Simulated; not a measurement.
# LuSb: how the settings move a single-point run

Question: which choices in the input matter for LuSb?

Program: an electronic-structure code. Level of theory: reference: DFT, PBEsol, plane waves, PAW. These are calculated values, not measurements.

2 further runs of the same task are left out: 1 for a known fault of the program, 1 that didn't finish.

## (1) Starting point

It takes space group Fm-3m (No. 225, cubic). Conventional cell: a = 6.079 Å, b = 6.079 Å, c = 6.079 Å, α = 90.00°, β = 90.00°, γ = 90.00°. Around Lu (site symmetry m-3m) lie 6 Sb at 3.04 Å. Sb (site symmetry m-3m) is surrounded by 6 Lu at 3.04 Å.

Structure file:

```cif
data_structure
_symmetry_space_group_name_H-M 'Fm-3m'
_symmetry_Int_Tables_number 225
_cell_length_a 6.0788
_cell_length_b 6.0788
_cell_length_c 6.0788
_cell_angle_alpha 90.000
_cell_angle_beta 90.000
_cell_angle_gamma 90.000
_cell_volume 224.63
loop_
_atom_site_label
_atom_site_type_symbol
_atom_site_symmetry_multiplicity
_atom_site_Wyckoff_symbol
_atom_site_fract_x
_atom_site_fract_y
_atom_site_fract_z
_atom_site_occupancy
Lu1 Lu 4 a 0.00000 0.00000 0.00000 1
Sb1 Sb 4 b 0.50000 0.00000 0.00000 1
```

## (2) The reference run

Contents of input.yaml:

```yaml
crystal:
  lattice:
    - [0.0, 3.0394228672, 3.0394228672]
    - [3.0394228672, 0.0, 3.0394228672]
    - [3.0394228672, 3.0394228672, 0.0]
  atoms:
    - { symbol: Lu, position: [0.0, 0.0, 0.0] }
    - { symbol: Sb, position: [0.5, 0.5, 0.5] }
kpoints:
  mp_grid: { grid: [6, 6, 6] }
hamiltonian:
  xc: pbesol
scf:
  occupations: { method: fermi_dirac, width: 0.02 }
  n_extra_bands: 4
output:
  forces: true
  stress: true
  eigenvalues: true
```

Started as:

```sh
> dft run input.yaml --threads 4 --pin off --max-ram 3686MiB --backend cpu --events-out ev --progress --plain --runs-dir out
```

The log of the run (excerpt; [...] marks lines left out):

```text
Warning: RAYON_NUM_THREADS=4 ignored (pool sized by the plan → 4); use --threads N
scf.n_extra_bands = 4 over 20 filled bands (N_el = 40.0): the run solves 24 bands
[...]
Pseudopotentials: kind: paw
Pseudopotential: Lu, paw, valence charge 25, recommended cutoff 420 eV (normal), Lu.paw
Pseudopotential: Sb, paw, valence charge 15, recommended cutoff 420 eV (normal), Sb.paw
Functional definition: PBEsol
[...]
Crystal: 2 atoms, lattice volume = 56.157 Å³
Basis set: ecut = 420 eV, 1067 PW (Γ), exchange–correlation on 60×60×60 points (8 copies of the dense FFT grid, shifted against one another)
Bands: 24, of which v1, the nominal top of the filled ones, is band 20 counted from 1 (19 counted from 0)
Symmetry: 48 space group operations
Space group: Fm-3m (ITA 225), of the structure as read, at distance tolerance 3.8e-5 Å
k-points: 16 of 216
[...]
SCF iter   1: F=—  HF=-21021.598165 eV  |F-HF|=—  |Δ(HF+E_count)|=         —  Δρ=2.38e-3  dr2=1.91e-3  ethr=1.77e-3  ⟨swp⟩=5.8  Hψ=1871  notcnv=0
[...]
SCF iter   7: F=-21021.594295 eV  HF=-21021.594295 eV  |F-HF|=2.86e-8  |Δ(HF+E_count)|=   5.84e-8  Δρ=2.11e-6  dr2=1.55e-9  ethr=2.13e-10  ⟨swp⟩=5.5  Hψ=1606  notcnv=0
[...]
SCF converged after 7 iterations
Free energy (F): -21021.594295 eV
[...]
E sigma→0 (E₀):  -21021.593769 eV
Entropy (-TS):   -0.001052 eV (-0.526 meV/atom)
Fermi energy:    12.006776 eV
[...]
--- Forces (eV/Å), atoms counted from 1 ---
  atom   1  Lu    -0.00000000     0.00000000    -0.00000000
  atom   2  Sb     0.00000000    -0.00000000    -0.00000000
[...]
--- Stress (GPa, compression-positive) ---
       -2.380039      -0.000000       0.000000
        0.000000      -2.380039       0.000000
        0.000000      -0.000000      -2.380039
  P = ⅓ Tr σ = -2.3800 GPa (-23.800 kbar)
--- Band table (eV; the first three rows and the last of 16) ---
  k-point 0: bands = ["-44.3425", "-15.8015", "-15.8015", "-15.7662", "-15.7662", "-15.7662", "-14.9962", "-14.9962", "-14.9962", "1.8189", "6.8766", "6.8766", "6.8766", "6.8876", "6.9171", "6.9171", "6.9171", "13.0643", "13.0643", "13.0643", "13.4179", "13.4179", "13.4179", "14.1551"]
[...]
```

It took 0.85 s on 4 threads of Intel Xeon Platinum 8488C (Sapphire Rapids), shared host; peak memory 0.42 GiB.

## (3) Variant: mp_grid.grid [4, 4, 4]

Changes to input.yaml since step 2:

```diff
@@ -9,3 +9,3 @@
 kpoints:
-  mp_grid: { grid: [6, 6, 6] }
+  mp_grid: { grid: [4, 4, 4] }
 hamiltonian:
```

Started as:

```sh
> dft run input.yaml --threads 4 --pin off --max-ram 3686MiB --backend cpu --events-out ev --progress --plain --runs-dir out
```

The log of the run (excerpt; [...] marks lines left out):

```text
Warning: RAYON_NUM_THREADS=4 ignored (pool sized by the plan → 4); use --threads N
scf.n_extra_bands = 4 over 20 filled bands (N_el = 40.0): the run solves 24 bands
[...]
[... 4 set-up lines as earlier in the session ...]
[...]
Crystal: 2 atoms, lattice volume = 56.157 Å³
Basis set: ecut = 420 eV, 1067 PW (Γ), exchange–correlation on 60×60×60 points (8 copies of the dense FFT grid, shifted against one another)
Bands: 24, of which v1, the nominal top of the filled ones, is band 20 counted from 1 (19 counted from 0)
[... 2 set-up lines as earlier in the session ...]
k-points: 8 of 64
[...]
SCF iter   1: F=—  HF=-21021.562912 eV  |F-HF|=—  |Δ(HF+E_count)|=         —  Δρ=2.29e-3  dr2=1.74e-3  ethr=1.77e-3  ⟨swp⟩=5.9  Hψ=920  notcnv=0
[...]
SCF iter   7: F=-21021.559536 eV  HF=-21021.559536 eV  |F-HF|=2.69e-9  |Δ(HF+E_count)|=   5.49e-8  Δρ=1.38e-6  dr2=8.94e-10  ethr=2.50e-10  ⟨swp⟩=5.8  Hψ=788  notcnv=0
[...]
SCF converged after 7 iterations
Free energy (F): -21021.559536 eV
[...]
E sigma→0 (E₀):  -21021.559536 eV
Fermi energy:    12.060579 eV
[...]
--- Forces (eV/Å), atoms counted from 1 ---
  atom   1  Lu    -0.00000000     0.00000000    -0.00000000
  atom   2  Sb     0.00000000    -0.00000000    -0.00000000
[...]
--- Stress (GPa, compression-positive) ---
       -2.427727      -0.000000       0.000000
       -0.000000      -2.427727      -0.000000
       -0.000000       0.000000      -2.427727
  P = ⅓ Tr σ = -2.4277 GPa (-24.277 kbar)
--- Band table (eV; the first three rows and the last of 8) ---
  k-point 0: bands = ["-44.3384", "-15.7998", "-15.7998", "-15.7644", "-15.7644", "-15.7644", "-14.9925", "-14.9925", "-14.9925", "1.8201", "6.8799", "6.8799", "6.8799", "6.8911", "6.9205", "6.9205", "6.9205", "13.0655", "13.0655", "13.0655", "13.4192", "13.4192", "13.4192", "14.1571"]
[...]
```

It took 0.72 s on 4 threads of Intel Xeon Platinum 8488C (Sapphire Rapids), shared host; peak memory 0.4 GiB.

Changing the k-point mesh moves the energy by +17.4 meV/atom. The energy is not variational in the mesh, so the sign tells nothing.

## (4) Changing settings: symmetry.detect false

Changes to input.yaml since step 2:

```diff
@@ -8,2 +8,3 @@
     - { symbol: Sb, position: [0.5, 0.5, 0.5] }
+  symmetry: { detect: false }
 kpoints:
```

Started as:

```sh
> dft run input.yaml --threads 4 --pin off --max-ram 3686MiB --backend cpu --events-out ev --progress --plain --runs-dir out
```

The log of the run (excerpt; [...] marks lines left out):

```text
Warning: RAYON_NUM_THREADS=4 ignored (pool sized by the plan → 4); use --threads N
scf.n_extra_bands = 4 over 20 filled bands (N_el = 40.0): the run solves 24 bands
[...]
[... 4 set-up lines as earlier in the session ...]
[...]
Crystal: 2 atoms, lattice volume = 56.157 Å³
Basis set: ecut = 420 eV, 1067 PW (Γ), exchange–correlation on 60×60×60 points (8 copies of the dense FFT grid, shifted against one another)
Bands: 24, of which v1, the nominal top of the filled ones, is band 20 counted from 1 (19 counted from 0)
Symmetry: 1 space group operations
k-points: 112 of 216 (time reversal used)
[...]
SCF iter   1: F=—  HF=-21021.598176 eV  |F-HF|=—  |Δ(HF+E_count)|=         —  Δρ=2.38e-3  dr2=1.90e-3  ethr=1.77e-3  ⟨swp⟩=6.0  Hψ=13212  notcnv=0
[...]
SCF iter   6: F=-21021.594295 eV  HF=-21021.594295 eV  |F-HF|=2.62e-8  |Δ(HF+E_count)|=   1.02e-6  Δρ=1.66e-5  dr2=7.90e-8  ethr=2.50e-10  ⟨swp⟩=7.3  Hψ=19415  notcnv=0
[...]
SCF converged after 6 iterations
Free energy (F): -21021.594295 eV
[...]
E sigma→0 (E₀):  -21021.593769 eV
Entropy (-TS):   -0.001052 eV (-0.526 meV/atom)
Fermi energy:    12.006815 eV
[...]
--- Forces (eV/Å), atoms counted from 1 ---
  atom   1  Lu    -0.00000016    -0.00000007    -0.00000016
  atom   2  Sb    -0.00000004    -0.00000003    -0.00000003
[...]
--- Stress (GPa, compression-positive) ---
       -2.379941      -0.000003       0.000000
       -0.000003      -2.379965      -0.000003
        0.000000      -0.000004      -2.379973
  P = ⅓ Tr σ = -2.3800 GPa (-23.800 kbar)
--- Band table (eV; the first three rows and the last of 112) ---
  k-point 0: bands = ["-44.3424", "-15.8016", "-15.8015", "-15.7662", "-15.7662", "-15.7662", "-14.9961", "-14.9961", "-14.9961", "1.8189", "6.8766", "6.8766", "6.8766", "6.8876", "6.9171", "6.9171", "6.9171", "13.0643", "13.0643", "13.0643", "13.4179", "13.4179", "13.4179", "14.1551"]
[...]
```

Wall time 3.9 s (4 threads of Intel Xeon Platinum 8488C (Sapphire Rapids), shared host); peak memory 0.54 GiB.

With the changed use of symmetry the energy agrees within 0.5 meV/atom. Cost: 6 SCF cycles against 7.

## (5) A run with other settings

Changes to input.yaml since step 2:

```diff
@@ -15,2 +15,4 @@
   n_extra_bands: 4
+  convergence: { dr2_threshold: 0.0001 }
+  max_iter: 51
 output:
```

Started as:

```sh
> dft run input.yaml --threads 4 --pin off --max-ram 3686MiB --backend cpu --events-out ev --progress --plain --runs-dir out
```

The log of the run (excerpt; [...] marks lines left out):

```text
Warning: scf.convergence.dr2_threshold = 1e-4 eV is looser than this run's default, which is 1e-7 eV or tighter. The error in the forces grows as the threshold's square root, so leave the key out unless less accurate forces are enough
Warning: output.stress: scf.convergence.dr2_threshold = 1e-4 eV is looser than the 2e-10 eV advised for a printed stress (1e-10 eV for each atom of the cell: 2). What an SCF threshold leaves in a stress goes as its square root, and in the free energy as the threshold itself, and one [...]
Warning: RAYON_NUM_THREADS=4 ignored (pool sized by the plan → 4); use --threads N
scf.n_extra_bands = 4 over 20 filled bands (N_el = 40.0): the run solves 24 bands
[...]
[... 4 set-up lines as earlier in the session ...]
[...]
Crystal: 2 atoms, lattice volume = 56.157 Å³
Basis set: ecut = 420 eV, 1067 PW (Γ), exchange–correlation on 60×60×60 points (8 copies of the dense FFT grid, shifted against one another)
Bands: 24, of which v1, the nominal top of the filled ones, is band 20 counted from 1 (19 counted from 0)
[... 2 set-up lines as earlier in the session ...]
k-points: 16 of 216
[...]
SCF iter   1: F=—  HF=-21021.598165 eV  |F-HF|=—  |Δ(HF+E_count)|=         —  Δρ=2.38e-3  dr2=1.91e-3  ethr=1.77e-3  ⟨swp⟩=5.8  Hψ=1871  notcnv=0
[...]
SCF iter   6: F=-21021.594295 eV  HF=-21021.594295 eV  |F-HF|=1.56e-7  |Δ(HF+E_count)|=   1.10e-7  Δρ=1.62e-5  dr2=8.55e-8  ethr=3.12e-9  ⟨swp⟩=5.2  Hψ=1832  notcnv=0
[...]
SCF converged after 6 iterations
Free energy (F): -21021.594295 eV
[...]
E sigma→0 (E₀):  -21021.593768 eV
Entropy (-TS):   -0.001053 eV (-0.526 meV/atom)
Fermi energy:    12.006795 eV
[...]
--- Forces (eV/Å), atoms counted from 1 ---
  atom   1  Lu    -0.00000000     0.00000000    -0.00000000
  atom   2  Sb     0.00000000    -0.00000000    -0.00000000
[...]
--- Stress (GPa, compression-positive) ---
       -2.380134       0.000000      -0.000000
        0.000000      -2.380134      -0.000000
        0.000000       0.000000      -2.380134
  P = ⅓ Tr σ = -2.3801 GPa (-23.801 kbar)
--- Band table (eV; the first three rows and the last of 16) ---
[... band rows left out ...]
[...]
```

It took 0.89 s on 4 threads of Intel Xeon Platinum 8488C (Sapphire Rapids), shared host; peak memory 0.42 GiB.

## (6) Can this result be trusted?

The run converged and reported no error, with warnings (force scf threshold loose, stress scf threshold loose). Its log warns: «scf.convergence.dr2_threshold = 1e-4 eV is looser than this run's default, which is 1e-7 eV or tighter. The error in the forces grows as the threshold's square root ...»

The threshold asked is loose, but the program put off the close and ended at dr2 = 8.6e-8, so little accuracy was lost here.

To undo it: delete scf.convergence.dr2_threshold (the default then holds).

The changed convergence setting doesn't alter the result here (within 0.5 meV/atom). Cost: 6 SCF cycles against 7.

## (7) Changing settings: occupations.width 0.05

Changes to input.yaml since step 2:

```diff
@@ -13,3 +13,3 @@
 scf:
-  occupations: { method: fermi_dirac, width: 0.02 }
+  occupations: { method: fermi_dirac, width: 0.05 }
   n_extra_bands: 4
```

Started as:

```sh
> dft run input.yaml --threads 4 --pin off --max-ram 3686MiB --backend cpu --events-out ev --progress --plain --runs-dir out
```

The log of the run (excerpt; [...] marks lines left out):

```text
Warning: RAYON_NUM_THREADS=4 ignored (pool sized by the plan → 4); use --threads N
scf.n_extra_bands = 4 over 20 filled bands (N_el = 40.0): the run solves 24 bands
[...]
[... 4 set-up lines as earlier in the session ...]
[...]
Crystal: 2 atoms, lattice volume = 56.157 Å³
Basis set: ecut = 420 eV, 1067 PW (Γ), exchange–correlation on 60×60×60 points (8 copies of the dense FFT grid, shifted against one another)
Bands: 24, of which v1, the nominal top of the filled ones, is band 20 counted from 1 (19 counted from 0)
[... 2 set-up lines as earlier in the session ...]
k-points: 16 of 216
[...]
SCF iter   1: F=—  HF=-21021.600735 eV  |F-HF|=—  |Δ(HF+E_count)|=         —  Δρ=2.43e-3  dr2=2.35e-3  ethr=1.77e-3  ⟨swp⟩=5.3  Hψ=1825  notcnv=0
[...]
SCF iter   8: F=-21021.596738 eV  HF=-21021.596738 eV  |F-HF|=4.97e-8  |Δ(HF+E_count)|=   1.04e-7  Δρ=2.61e-6  dr2=5.17e-9  ethr=7.78e-11  ⟨swp⟩=5.6  Hψ=1691  notcnv=0
[...]
SCF converged after 8 iterations
Free energy (F): -21021.596738 eV
[...]
E sigma→0 (E₀):  -21021.594234 eV
Entropy (-TS):   -0.005009 eV (-2.504 meV/atom)
Fermi energy:    12.024823 eV
[...]
--- Forces (eV/Å), atoms counted from 1 ---
  atom   1  Lu     0.00000000    -0.00000000     0.00000000
  atom   2  Sb     0.00000000    -0.00000000    -0.00000000
[...]
--- Stress (GPa, compression-positive) ---
       -2.475406      -0.000000       0.000000
       -0.000000      -2.475406      -0.000000
       -0.000000       0.000000      -2.475406
  P = ⅓ Tr σ = -2.4754 GPa (-24.754 kbar)
--- Band table (eV; the first three rows and the last of 16) ---
[... band rows left out ...]
[...]
```

It took 0.92 s on 4 threads of Intel Xeon Platinum 8488C (Sapphire Rapids), shared host; peak memory 0.42 GiB.

Changing the smearing leaves the energy as it was (-0.2 meV/atom). Cost: 8 SCF cycles against 7.

## (8) Variant: occupations.method gaussian, occupations.width 0.05

Changes to input.yaml since step 2:

```diff
@@ -13,3 +13,3 @@
 scf:
-  occupations: { method: fermi_dirac, width: 0.02 }
+  occupations: { method: gaussian, width: 0.05 }
   n_extra_bands: 4
```

Started as:

```sh
> dft run input.yaml --threads 4 --pin off --max-ram 3686MiB --backend cpu --events-out ev --progress --plain --runs-dir out
```

The log of the run (excerpt; [...] marks lines left out):

```text
Warning: RAYON_NUM_THREADS=4 ignored (pool sized by the plan → 4); use --threads N
scf.n_extra_bands = 4 over 20 filled bands (N_el = 40.0): the run solves 24 bands
[...]
[... 4 set-up lines as earlier in the session ...]
[...]
Crystal: 2 atoms, lattice volume = 56.157 Å³
Basis set: ecut = 420 eV, 1067 PW (Γ), exchange–correlation on 60×60×60 points (8 copies of the dense FFT grid, shifted against one another)
Bands: 24, of which v1, the nominal top of the filled ones, is band 20 counted from 1 (19 counted from 0)
[... 2 set-up lines as earlier in the session ...]
k-points: 16 of 216
[...]
SCF iter   1: F=—  HF=-21021.598121 eV  |F-HF|=—  |Δ(HF+E_count)|=         —  Δρ=2.38e-3  dr2=1.92e-3  ethr=1.77e-3  ⟨swp⟩=5.3  Hψ=1825  notcnv=0
[...]
SCF iter   7: F=-21021.594247 eV  HF=-21021.594247 eV  |F-HF|=1.40e-8  |Δ(HF+E_count)|=   1.06e-7  Δρ=1.69e-6  dr2=1.22e-9  ethr=1.58e-10  ⟨swp⟩=5.9  Hψ=1728  notcnv=0
[...]
SCF converged after 7 iterations
Free energy (F): -21021.594247 eV
[...]
E sigma→0 (E₀):  -21021.593724 eV
Entropy (-TS):   -0.001046 eV (-0.523 meV/atom)
Fermi energy:    12.006190 eV
[...]
--- Forces (eV/Å), atoms counted from 1 ---
  atom   1  Lu    -0.00000000    -0.00000000     0.00000000
  atom   2  Sb     0.00000000    -0.00000000    -0.00000000
[...]
--- Stress (GPa, compression-positive) ---
       -2.383248       0.000000      -0.000000
        0.000000      -2.383248       0.000000
        0.000000      -0.000000      -2.383248
  P = ⅓ Tr σ = -2.3832 GPa (-23.832 kbar)
--- Band table (eV; the first three rows and the last of 16) ---
[... band rows left out ...]
[...]
```

It took 0.82 s on 4 threads of Intel Xeon Platinum 8488C (Sapphire Rapids), shared host; peak memory 0.38 GiB.

Changing the smearing leaves the energy as it was (0.0 meV/atom).

## (9) Changing settings: accuracy high

Changes to input.yaml since step 2:

```diff
@@ -19 +19,2 @@
   eigenvalues: true
+accuracy: high
```

Started as:

```sh
> dft run input.yaml --threads 4 --pin off --max-ram 3686MiB --backend cpu --events-out ev --progress --plain --runs-dir out
```

The log of the run (excerpt; [...] marks lines left out):

```text
Warning: RAYON_NUM_THREADS=4 ignored (pool sized by the plan → 4); use --threads N
scf.n_extra_bands = 4 over 20 filled bands (N_el = 40.0): the run solves 24 bands
[...]
[... 4 set-up lines as earlier in the session ...]
[...]
Crystal: 2 atoms, lattice volume = 56.157 Å³
Basis set: ecut = 420 eV, 1067 PW (Γ), exchange–correlation on 72×72×72 points (8 copies of the dense FFT grid, shifted against one another)
Bands: 24, of which v1, the nominal top of the filled ones, is band 20 counted from 1 (19 counted from 0)
[... 2 set-up lines as earlier in the session ...]
k-points: 16 of 216
[...]
SCF iter   1: F=—  HF=-21021.598166 eV  |F-HF|=—  |Δ(HF+E_count)|=         —  Δρ=2.38e-3  dr2=1.91e-3  ethr=1.77e-3  ⟨swp⟩=5.8  Hψ=1871  notcnv=0
[...]
SCF iter   9: F=-21021.594295 eV  HF=-21021.594295 eV  |F-HF|=3.64e-12  |Δ(HF+E_count)|=  1.09e-11  Δρ=1.39e-8  dr2=4.25e-14  ethr=1.00e-12  ⟨swp⟩=5.3  Hψ=1595  notcnv=0
[...]
SCF converged after 9 iterations
Free energy (F): -21021.594295 eV
[...]
E sigma→0 (E₀):  -21021.593769 eV
Entropy (-TS):   -0.001052 eV (-0.526 meV/atom)
Fermi energy:    12.006768 eV
[...]
--- Forces (eV/Å), atoms counted from 1 ---
  atom   1  Lu    -0.00000000     0.00000000     0.00000000
  atom   2  Sb     0.00000000    -0.00000000    -0.00000000
[...]
--- Stress (GPa, compression-positive) ---
       -2.379841      -0.000000       0.000000
       -0.000000      -2.379841       0.000000
       -0.000000       0.000000      -2.379841
  P = ⅓ Tr σ = -2.3798 GPa (-23.798 kbar)
--- Band table (eV; the first three rows and the last of 16) ---
[... band rows left out ...]
[...]
```

It took 0.99 s on 4 threads of Intel Xeon Platinum 8488C (Sapphire Rapids), shared host; peak memory 0.42 GiB.

The changed input (accuracy level) leaves the energy the same to the digits printed.

## (10) All runs together

| run | ending | energy change | pressure (GPa) | gap (eV) | force (eV/Å) | cycles | time |
| --- | --- | --- | --- | --- | --- | --- | --- |
| reference | converged | 0 | -2.4 | 0.00 | 0.00 | 7 | 0.85 s |
| 1: mp_grid.grid [4, 4, 4] | converged | +17.4 meV/atom | -2.4 | 0.00 | 0.00 | 7 | 0.72 s |
| 2: symmetry.detect false | converged | 0.0 meV/atom | -2.4 | 0.00 | 0.00 | 6 | 3.9 s |
| 3: dr2_threshold 0.0001 | converged | 0.0 meV/atom | -2.4 | 0.00 | 0.00 | 6 | 0.89 s |
| 4: occupations.width 0.05 | converged | -0.2 meV/atom (σ→0) | -2.5 | 0.00 | 0.00 | 8 | 0.92 s |
| 5: occupations.method gaussian, occupations.width 0.05 | converged | 0.0 meV/atom (σ→0) | -2.4 | 0.00 | 0.00 | 7 | 0.82 s |
| 6: accuracy high | converged | 0.0 meV/atom | -2.4 | 0.00 | 0.00 | 9 | 0.99 s |

Residual by cycle in the longest SCF loop of each run; runs are numbered as in the table. The quantity is the density residual dr2, in eV.

| cycle | reference | run 1 | run 2 | run 3 | run 4 | run 5 | run 6 |
| --- | --- | --- | --- | --- | --- | --- | --- |
| 1 | 0.00191 | 0.00174 | 0.0019 | 0.00191 | 0.00235 | 0.00192 | 0.00191 |
| 2 | 1.9e-4 | 1.1e-4 | 2.2e-4 | 1.9e-4 | 8.8e-4 | 2.0e-4 | 1.9e-4 |
| 3 | 1.5e-4 | 6.8e-5 | 1.5e-4 | 1.5e-4 | 3.1e-4 | 1.6e-4 | 1.5e-4 |
| 4 | 1.3e-5 | 7.5e-6 | 2.3e-5 | 1.3e-5 | 6.8e-5 | 1.3e-5 | 1.3e-5 |
| 5 | 1.3e-6 | 3.0e-7 | 2.5e-6 | 1.3e-6 | 4.2e-6 | 1.3e-6 | 1.3e-6 |
| 6 | 8.5e-8 | 1.4e-7 | 7.9e-8 | 8.6e-8 | 3.2e-7 | 6.3e-8 | 8.5e-8 |
| 7 | 1.6e-9 | 8.9e-10 | - | - | 3.1e-8 | 1.2e-9 | 1.6e-9 |
| 8 | - | - | - | - | 5.2e-9 | - | 2.5e-12 |
| 9 | - | - | - | - | - | - | 4.3e-14 |

What this shows: Of the variants the dearest is «symmetry.detect false» (3.9 s), the cheapest «mp_grid.grid [4, 4, 4]» (0.72 s), on a shared host.
